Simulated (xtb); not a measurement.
**One shape, several levels: GeH3S2F (SMILES [F][GeH]([SH])[SH])**

Aim: a comparison of 3 runs (GFN-FF, GFN0-xTB, GFN1-xTB) of GeH3S2F. 

The results are computed with xtb 6.7.1.

6 further runs of the same task are left out: 2 that didn't finish, 4 set aside as unsound or not needed.

### 1 The system as given

GeH3S2F has 7 atoms, charge 0, and is taken as a singlet. SMILES: `[F][GeH]([SH])[SH]`. The shape was relaxed beforehand at GFN2-xTB. This is one conformer, not always the lowest.

Bond lengths: F1–Ge2 1.789 Å, Ge2–S3 2.219 Å, Ge2–S4 2.217 Å, Ge2–H5 1.531 Å, S3–H6 1.329 Å, S4–H7 1.328 Å. Angles: F1–Ge2–S3 105.9°, F1–Ge2–S4 105.9°, S3–Ge2–S4 114.6°, F1–Ge2–H5 97.9°, S3–Ge2–H5 115.0°, S4–Ge2–H5 115.1°, Ge2–S3–H6 92.3°, Ge2–S4–H7 92.3°.

### 2 Energy and forces at GFN-FF (run 1)

Input file mol.coord:

```
$coord
     -2.069835921564     -2.103832094546      0.737182161217  f
      0.486396607217     -0.219756251033     -0.420010528459  ge
      2.627399614635      1.014575059050      2.967928262292  s
     -1.276906839671      2.891280970677     -2.601604853034  s
      1.787586427590     -2.252988177563     -2.013881131014  h
      1.909587146196     -1.001781613187      4.281987117573  h
     -3.348594692837      1.543981832864     -3.037980409732  h
$end
```

Started as:

```sh
$ xtb --grad --gff -- mol.coord | tee out.txt
```

The program printed:

```text
* xtb version 6.7.1
[...]
         ::                     SUMMARY                     ::
         :::::::::::::::::::::::::::::::::::::::::::::::::::::
         :: total energy              -0.518845186269 Eh    ::
         :: gradient norm              0.049955713455 Eh/a0 ::
         ::.................................................::
         :: bond energy               -0.511650015900 Eh    ::
         :: angle energy               0.013171238804 Eh    ::
         :: torsion energy             0.001177705578 Eh    ::
         :: repulsion energy           0.026552264032 Eh    ::
         :: electrostat energy        -0.044538023876 Eh    ::
         :: dispersion energy         -0.003483400851 Eh    ::
         :: HB energy                 -0.000000154647 Eh    ::
         :: XB energy                  0.000000000000 Eh    ::
         :: bonded atm energy         -0.000074799409 Eh    ::
         :: external energy            0.000000000000 Eh    ::
         :: add. restraining           0.000000000000 Eh    ::
         :: total charge              -0.000000000000 e     ::
[...]
molecular dipole:
                 x           y           z       tot (Debye)
 q only:        0.488       0.031      -0.327       1.496
           -------------------------------------------------
          | TOTAL ENERGY               -0.518845186269 Eh   |
          | GRADIENT NORM               0.049955713455 Eh/α |
           -------------------------------------------------
########################################################################
[WARNING] Runtime exception occurred
-1- gfnff_setup: Could not read topology file.
########################################################################
[...]
```

Standard error:

```text
normal termination of xtb
```

Run time: 0.013 s. Hardware: 1 thread of Arm Neoverse V1, shared host.

### 3 Energy and forces at GFN0-xTB (run 2)

Input file start.xyz:

```xyz
7
FGeH3S2
F     -1.09531    -1.11330     0.39010
Ge     0.25739    -0.11629    -0.22226
S      1.39036     0.53689     1.57056
S     -0.67571     1.53000    -1.37671
H      0.94595    -1.19223    -1.06570
H      1.01051    -0.53012     2.26593
H     -1.77200     0.81704    -1.60763
```

Started as:

```sh
$ xtb start.xyz --gfn 0 --chrg 0 --grad > run.log 2> xtb.err
```

The program printed:

```text
* xtb version 6.7.1
[...]
          :  # basis functions                  40          :
[...]
          :  # electrons                        26          :
[...]
 Zeroth order Hamiltonian       ...        0 min,  0.000 sec ( 14.884%)
[...]
         ::                     SUMMARY                     ::
         :::::::::::::::::::::::::::::::::::::::::::::::::::::
         :: total energy             -14.201101098420 Eh    ::
         :: gradient norm              0.027637351097 Eh/a0 ::
         :: HOMO-LUMO gap              5.845452489969 eV    ::
         ::.................................................::
         :: H0 energy                -14.125395206871 Eh    ::
         :: repulsion energy           0.044939699495 Eh    ::
         :: electrostat energy        -0.118810763394 Eh    ::
         :: -> Gsolv                   0.000000000000 Eh    ::
         ::    -> Gsasa                0.000000000000 Eh    ::
         ::    -> Gshift               0.000000000000 Eh    ::
         :: dispersion energy         -0.001834827650 Eh    ::
         :: short-range corr.          0.000000000000 Eh    ::
         :: add. restraining           0.000000000000 Eh    ::
         :: total charge              -0.000000000000 e     ::
         :::::::::::::::::::::::::::::::::::::::::::::::::::::
[...]
        13        2.0000           -0.4173883             -11.3577 (HOMO)
        14                         -0.2025719              -5.5123 (LUMO)
[...]
     #   Z          covCN         q      C6AA      α(0)
     1   9          0.713    -0.293    12.295     4.040
     2  32          3.419     0.629   179.153    24.165
     3  16          1.811    -0.203   147.021    20.444
     4  16          1.811    -0.204   147.049    20.446
     5   1          0.930    -0.100     5.549     3.684
     6   1          0.923     0.085     1.929     2.172
     7   1          0.923     0.086     1.923     2.169
[...]
          | TOTAL ENERGY              -14.201101098420 Eh   |
          | GRADIENT NORM               0.027637351097 Eh/α |
          | HOMO-LUMO GAP               5.845452489969 eV   |
           -------------------------------------------------
[...]
```

Standard error:

```text
normal termination of xtb
```

Run time: 0.022 s. Hardware: 1 thread of Arm Neoverse V1, shared host.

### 4 Energy and gradient at GFN1-xTB (run 3)

Input file coord:

```
$coord
     -2.069835921564     -2.103832094546      0.737182161217  f
      0.486396607217     -0.219756251033     -0.420010528459  ge
      2.627399614635      1.014575059050      2.967928262292  s
     -1.276906839671      2.891280970677     -2.601604853034  s
      1.787586427590     -2.252988177563     -2.013881131014  h
      1.909587146196     -1.001781613187      4.281987117573  h
     -3.348594692837      1.543981832864     -3.037980409732  h
$end
```

Started as:

```sh
$ xtb coord --uhf 0 --json --gfn1 --grad --parallel 1 | tee xtb.out
```

The program printed:

```text
* xtb version 6.7.1
[...]
[WARNING] Please study the warnings concerning your input carefully
-1- prog_main_parseArguments: The use of '--gfn1' is discouraged, please use '--gfn 1' next time
########################################################################
[...]
          :  # basis functions                  40          :
[...]
          :  # electrons                        26          :
[...]
          :  Hamiltonian                  GFN1-xTB          :
[...]
          :  net charge                          0          :
          :  unpaired electrons                  0          :
[...]
   *** convergence criteria satisfied after 12 iterations ***
[...]
         ::                     SUMMARY                     ::
         :::::::::::::::::::::::::::::::::::::::::::::::::::::
         :: total energy             -15.931900052586 Eh    ::
         :: gradient norm              0.035770654401 Eh/a0 ::
         :: HOMO-LUMO gap              5.802157663152 eV    ::
         ::.................................................::
         :: SCC energy               -15.969465875049 Eh    ::
         :: -> electrostatic           0.044692658379 Eh    ::
         :: repulsion energy           0.040165990595 Eh    ::
         :: dispersion energy         -0.002600168132 Eh    ::
         :: halogen bond corr.         0.000000000000 Eh    ::
         :: add. restraining           0.000000000000 Eh    ::
         :: total charge               0.000000000000 e     ::
         :::::::::::::::::::::::::::::::::::::::::::::::::::::
[...]
        13        2.0000           -0.4279705             -11.6457 (HOMO)
        14                         -0.2147452              -5.8435 (LUMO)
[...]
     #   Z sym  total        # sym  WBO       # sym  WBO       # sym  WBO
 ---------------------------------------------------------------------------
     1   9      1.062 --     2      0.938
     2  32      4.369 --     4      1.241     3      1.240     1      0.938
                             5      0.874
     3  16      2.322 --     2      1.240     6      0.935
     4  16      2.321 --     2      1.241     7      0.934
     5   1      1.005 --     2      0.874
     6   1      0.982 --     3      0.935
     7   1      0.981 --     4      0.934
 ---------------------------------------------------------------------------
[...]
          | TOTAL ENERGY              -15.931900052586 Eh   |
          | GRADIENT NORM               0.035770654401 Eh/α |
          | HOMO-LUMO GAP               5.802157663152 eV   |
           -------------------------------------------------
[...]
```

Standard error:

```text
normal termination of xtb
```

Wall time 0.026 s (1 thread of Arm Neoverse V1, shared host).

### 5 All runs side by side

```csv
run,level,energy (Eh),dipole moment (D),dispersion energy (kJ/mol),largest force (eV/Å),wall time
1,GFN-FF,-0.518845,1.50,-9.15,1.964,0.013 s
2,GFN0-xTB,-14.201101,1.26,-4.82,0.827,0.022 s
3,GFN1-xTB,-15.931900,1.01,-6.83,1.015,0.026 s
```

### 6 What came out

```
                       quantity         value
            run 3: total energy  -15.93190 Eh
           run 3: dipole moment        1.01 D
             run 3: HOMO energy     -11.65 eV
             run 3: LUMO energy      -5.84 eV
           run 3: HOMO–LUMO gap       5.80 eV
       run 3: dispersion energy  -6.83 kJ/mol
run 3: largest force on an atom    1.015 eV/Å
```

**Reading.** The dipole moment (its size) runs from 1.01 D (GFN1-xTB) to 1.50 D (GFN-FF). Force-field and semi-empirical energies have zeros of their own, so their totals don't compare. All runs together took 0.061 s, the longest 0.026 s.
